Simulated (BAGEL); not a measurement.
# A workflow on AlGeH4F (SMILES [F][AlH][GeH3])

Wanted: the energy (HF/def2-SVP), then a single-point energy (NEVPT2(2,2)/def2-SVP), then a single-point energy (CASPT2(2,2)/def2-SVP) of AlGeH4F. 

The results are computed with BAGEL 1.2.2.

2 further runs of the same task are left out: 2 set aside as unsound or not needed.

### 1 Starting point

The species is AlGeH4F (7 atoms), meant as a singlet with charge 0. As SMILES, `[F][AlH][GeH3]`. The Ge3–H6 distance was set to 2.922 Å, away from the relaxed value. At this shape a bond of the SMILES string is far longer than usual.

Bond lengths: F1–Al2 1.652 Å, Al2–Ge3 2.469 Å, Al2–H4 1.581 Å, Ge3–H5 1.542 Å, Ge3–H7 1.540 Å. Angles: F1–Al2–Ge3 116.9°, F1–Al2–H4 116.2°, Ge3–Al2–H4 126.9°, Al2–Ge3–H5 110.5°, Al2–Ge3–H7 111.5°, H5–Ge3–H7 106.7°.

### 2 A single-point energy at HF/def2-SVP (density fitting with svp-jkfit) (run 1)

hf.json reads:

```json
{ "bagel" : [

{
  "title" : "molecule",
  "basis" : "svp",
  "df_basis" : "svp-jkfit",
  "geometry" : [
    { "atom" : "F", "xyz" : [    -2.82297871,    -4.38763415,    -0.49967571 ] },
    { "atom" : "Al", "xyz" : [     0.03145260,    -4.08395516,    -1.72780872 ] },
    { "atom" : "Ge", "xyz" : [     1.76943372,     0.23860438,    -1.97668565 ] },
    { "atom" : "H", "xyz" : [     1.34575712,    -6.60258214,    -2.65226274 ] },
    { "atom" : "H", "xyz" : [     1.14109978,     1.44595040,    -4.55219339 ] },
    { "atom" : "H", "xyz" : [    -0.25775864,     3.56591320,     1.93659133 ] },
    { "atom" : "H", "xyz" : [     4.67035229,     0.23841541,    -1.73593454 ] }
  ]
},

{
  "title" : "hf"
},

{
  "title" : "print",
  "file" : "orbitals.molden",
  "orbitals" : "true"
}

]}
```

The run is started by

```sh
$ BAGEL_NUM_THREADS=1 BAGEL hf.json > hf.out
```

Output:

```text
* using 1 threads per process

  ===============================================================
  ===============================================================

  *** Geometry ***

  { "atom" : "F", "xyz" : [     -2.822979,     -4.387634,     -0.499676 ] },
  { "atom" : "Al", "xyz" : [      0.031453,     -4.083955,     -1.727809 ] },
  { "atom" : "Ge", "xyz" : [      1.769434,      0.238604,     -1.976686 ] },
  { "atom" : "H", "xyz" : [      1.345757,     -6.602582,     -2.652263 ] },
  { "atom" : "H", "xyz" : [      1.141100,      1.445950,     -4.552193 ] },
  { "atom" : "H", "xyz" : [     -0.257759,      3.565913,      1.936591 ] },
  { "atom" : "H", "xyz" : [      4.670352,      0.238415,     -1.735935 ] },

  Number of auxiliary basis functions:      543

  Since a DF basis is specified, we compute 2- and 3-index integrals:
    o Being stored without compression. Storage requirement is 0.031 GB

  Number of basis functions:       84
  Number of electrons      :       58

    * METHOD: MOLECULE                             0.30

  *** RHF ***

  === Nuclear Repulsion ===
   217.8683849309

      * DIIS with orbital gradients will be used.

  === RHF iteration (svp) ===
      0      -2418.37880281          0.01590425           0.11
      1      -2418.48146964          0.01096484           0.11
      2      -2418.54562668          0.00111138           0.11
      3      -2418.54711493          0.00021879           0.11
      4      -2418.54716811          0.00006397           0.11
      5      -2418.54717524          0.00002261           0.11
      6      -2418.54717601          0.00001031           0.11
      7      -2418.54717616          0.00000340           0.11
      8      -2418.54717618          0.00000122           0.11
      9      -2418.54717618          0.00000032           0.11
     10      -2418.54717618          0.00000009           0.11
     11      -2418.54717618          0.00000003           0.11
     12      -2418.54717618          0.00000001           0.11
    * SCF iteration converged.

    * Permanent dipole moment:
           (   -0.858792,     0.853165,     1.003071) a.u.

    * METHOD: HF                                   1.64

    * METHOD: PRINT                                0.02

  ===============================================================
```

Run time: 2.1 s. Hardware: 1 thread of Arm Neoverse V1, shared host; peak memory 0.18 GiB.

### 3 A single-point energy at NEVPT2(2,2)/def2-SVP (density fitting with svp-jkfit) (run 2)

calc.json reads:

```json
{ "bagel": [

{
  "title": "molecule",
  "basis": "svp",
  "df_basis": "svp-jkfit",
  "angstrom": false,
  "geometry": [
    { "atom": "F", "xyz": [ -2.82297871, -4.38763415, -0.49967571 ] },
    { "atom": "Al", "xyz": [  0.03145260, -4.08395516, -1.72780872 ] },
    { "atom": "Ge", "xyz": [  1.76943372,  0.23860438, -1.97668565 ] },
    { "atom": "H", "xyz": [  1.34575712, -6.60258214, -2.65226274 ] },
    { "atom": "H", "xyz": [  1.14109978,  1.44595040, -4.55219339 ] },
    { "atom": "H", "xyz": [ -0.25775864,  3.56591320,  1.93659133 ] },
    { "atom": "H", "xyz": [  4.67035229,  0.23841541, -1.73593454 ] }
  ]
},
{ "title": "hf" },
{ "title": "casscf", "nstate": 1, "nact": 2, "nclosed": 28, "active": [29, 30], "maxiter": 200, "natocc": true },
{ "title": "nevpt2", "nstate": 1, "nact": 2, "nclosed": 28, "active": [29, 30], "maxiter": 200, "natocc": true, "ncore": 15 },
{ "title": "print", "file": "orbitals.molden", "orbitals": true }

]}
```

The run is started by

```sh
$ BAGEL_NUM_THREADS=1 BAGEL calc.json > calc.out
```

Output:

```text
* using 1 threads per process

  ===============================================================
  ===============================================================

  *** Geometry ***

  { "atom" : "F", "xyz" : [     -2.822979,     -4.387634,     -0.499676 ] },
  { "atom" : "Al", "xyz" : [      0.031453,     -4.083955,     -1.727809 ] },
  { "atom" : "Ge", "xyz" : [      1.769434,      0.238604,     -1.976686 ] },
  { "atom" : "H", "xyz" : [      1.345757,     -6.602582,     -2.652263 ] },
  { "atom" : "H", "xyz" : [      1.141100,      1.445950,     -4.552193 ] },
  { "atom" : "H", "xyz" : [     -0.257759,      3.565913,      1.936591 ] },
  { "atom" : "H", "xyz" : [      4.670352,      0.238415,     -1.735935 ] },

  Number of auxiliary basis functions:      543

  Since a DF basis is specified, we compute 2- and 3-index integrals:
    o Being stored without compression. Storage requirement is 0.031 GB

  Number of basis functions:       84
  Number of electrons      :       58

    * METHOD: MOLECULE                             0.30

  *** RHF ***

  === Nuclear Repulsion ===
   217.8683849309

      * DIIS with orbital gradients will be used.

  === RHF iteration (svp) ===
      0      -2418.37880281          0.01590425           0.11
      1      -2418.48146964          0.01096484           0.11
      2      -2418.54562668          0.00111138           0.11
[... 9 lines of this table left out ...]
     12      -2418.54717618          0.00000001           0.11
    * SCF iteration converged.

    * Permanent dipole moment:
           (   -0.858792,     0.853165,     1.003071) a.u.

    * METHOD: HF                                   1.66

  ---------------------------
      CASSCF calculation
  ---------------------------

    ==== Active orbitals : =====
         Orbital 29
         Orbital 30
    ============================

    * nstate   :      1
    * nclosed  :     28
    * nact     :      2
    * nvirt    :     54
  === CASSCF iteration (svp) ===

    * Using the second-order algorithm

      0  0     -2418.57995828     3.90e-03      0.03

      1  0     -2418.60712086     1.14e-03      0.61
[... 19 lines of this table left out ...]
     11  0     -2418.60895583     5.82e-09      0.48

    * Second-order optimization converged. *

     guess   0:   closed 1.                   open ..

  === FCI iteration ===

      0  0     -2418.53973332     7.33e-02      0.00
      1  0     -2418.60719816     1.18e-02      0.00
      2  0 *   -2418.60895583     3.33e-16      0.00

     * ci vector, state   0, <S^2> = 0.0000
       2.     0.9036445079
       .2    -0.4282833214

    * METHOD: CASSCF                               6.64

    * freezing 15 orbitals

  === DF-NEVPT2 calculation ===

    * 3-index integral transformation done
    * assembly done

      NEVPT2 correlation energy:   -0.4652695636      0.17

          (+0)     -0.4363840588
          (+0)'    -0.0048796603
          (+1)     -0.0057172048
          (+1)'    -0.0000000000
          (+2)     -0.0002034243
          (-1)     -0.0168156093
          (-1)'     0.0000000000
          (-2)     -0.0012696061

      NEVPT2 total energy:       -2419.0742253979

    * METHOD: NEVPT2                               0.36

    * METHOD: PRINT                                0.02

  ===============================================================
```

It took 9.3 s on 1 thread of Arm Neoverse V1, shared host; peak memory 0.18 GiB.

### 4 A single-point energy at CASPT2(2,2)/def2-SVP (density fitting with svp-jkfit) (run 3)

job.json reads:

```json
{ "bagel" : [

{
  "title" : "molecule",
  "basis" : "svp",
  "df_basis" : "svp-jkfit",
  "angstrom" : false,
  "geometry" : [
    { "atom" : "F", "xyz" : [    -2.82297871,    -4.38763415,    -0.49967571 ] },
    { "atom" : "Al", "xyz" : [     0.03145260,    -4.08395516,    -1.72780872 ] },
    { "atom" : "Ge", "xyz" : [     1.76943372,     0.23860438,    -1.97668565 ] },
    { "atom" : "H", "xyz" : [     1.34575712,    -6.60258214,    -2.65226274 ] },
    { "atom" : "H", "xyz" : [     1.14109978,     1.44595040,    -4.55219339 ] },
    { "atom" : "H", "xyz" : [    -0.25775864,     3.56591320,     1.93659133 ] },
    { "atom" : "H", "xyz" : [     4.67035229,     0.23841541,    -1.73593454 ] }
  ]
},

{ "title" : "hf" },

{ "title" : "casscf", "nstate" : 1, "nact" : 2, "nclosed" : 28, "active" : [29, 30], "maxiter" : 200, "natocc" : true },

{ "title" : "print", "file" : "orbitals.molden", "orbitals" : true },

{ "title" : "smith", "method" : "caspt2", "ms" : true, "xms" : true, "sssr" : true, "shift" : 0.2, "shift_imag" : true, "ncore" : 15 }

]}
```

The run is started by

```sh
$ BAGEL_NUM_THREADS=1 BAGEL job.json > job.out
```

Output:

```text
* using 1 threads per process

  ===============================================================
  ===============================================================

  *** Geometry ***

  { "atom" : "F", "xyz" : [     -2.822979,     -4.387634,     -0.499676 ] },
  { "atom" : "Al", "xyz" : [      0.031453,     -4.083955,     -1.727809 ] },
  { "atom" : "Ge", "xyz" : [      1.769434,      0.238604,     -1.976686 ] },
  { "atom" : "H", "xyz" : [      1.345757,     -6.602582,     -2.652263 ] },
  { "atom" : "H", "xyz" : [      1.141100,      1.445950,     -4.552193 ] },
  { "atom" : "H", "xyz" : [     -0.257759,      3.565913,      1.936591 ] },
  { "atom" : "H", "xyz" : [      4.670352,      0.238415,     -1.735935 ] },

  Number of auxiliary basis functions:      543

  Since a DF basis is specified, we compute 2- and 3-index integrals:
    o Being stored without compression. Storage requirement is 0.031 GB

  Number of basis functions:       84
  Number of electrons      :       58

    * METHOD: MOLECULE                             0.30

  *** RHF ***

[... 11 lines left out ...]
    * SCF iteration converged.
[... 1 line left out ...]
    * Permanent dipole moment:
[... 27 lines left out ...]
    * Second-order optimization converged. *
[... 9 lines left out ...]
     * ci vector, state   0, <S^2> = 0.0000
[... 16 lines left out ...]
    * Zeroth order energy : state  0       -0.4647997024

    * CASPT2 iteration is performed using orthogonal basis

      -------------------------------------------  CASPT2 iteration  ---------------------------------------------------
       #      aibj      arbs      arbi      airj      risj      airs      arst      rist         Etot      error   time
      ------------------------------------------------------------------------------------------------------------------

       0  -0.43496  -0.00159  -0.01776  -0.00623  -0.00033  -0.00466  -0.00000  -0.00000   -0.4655303  0.0004489   0.07
       1  -0.43498  -0.00160  -0.01778  -0.00626  -0.00034  -0.00472  -0.00000  -0.00000   -0.4656786  0.0000689   0.07
       2  -0.43498  -0.00160  -0.01778  -0.00626  -0.00034  -0.00473  -0.00000  -0.00000   -0.4656821  0.0000101   0.07
       3  -0.43498  -0.00160  -0.01778  -0.00626  -0.00034  -0.00473  -0.00000  -0.00000   -0.4656822  0.0000016   0.08
       4  -0.43498  -0.00160  -0.01778  -0.00626  -0.00034  -0.00473   0.00000  -0.00000   -0.4656822  0.0000002   0.08

      ------------------------------------------------------------------------------------------------------------------

    * CASPT2 energy : state  0    -2419.0767948126
        w/o shift correction      -2419.0746379997
        reference weight              0.8860235301

    * METHOD: SMITH                                0.66

  ===============================================================
```

Run time: 9.6 s. Hardware: 1 thread of Arm Neoverse V1, shared host; peak memory 0.18 GiB.

### 5 Results

| quantity | value |
| --- | --- |
| run 1, HF/def2-SVP: total energy | -2418.54718 Eh |
| run 1, HF/def2-SVP: dipole moment | 4.00 D |
| run 1, HF/def2-SVP: HOMO energy | -8.47 eV |
| run 1, HF/def2-SVP: LUMO energy | -0.59 eV |
| run 1, HF/def2-SVP: HOMO–LUMO gap | 7.88 eV |
| run 2, NEVPT2(2,2)/def2-SVP: total energy | -2419.07423 Eh |
| run 3, CASPT2(2,2)/def2-SVP: total energy | -2419.07679 Eh |
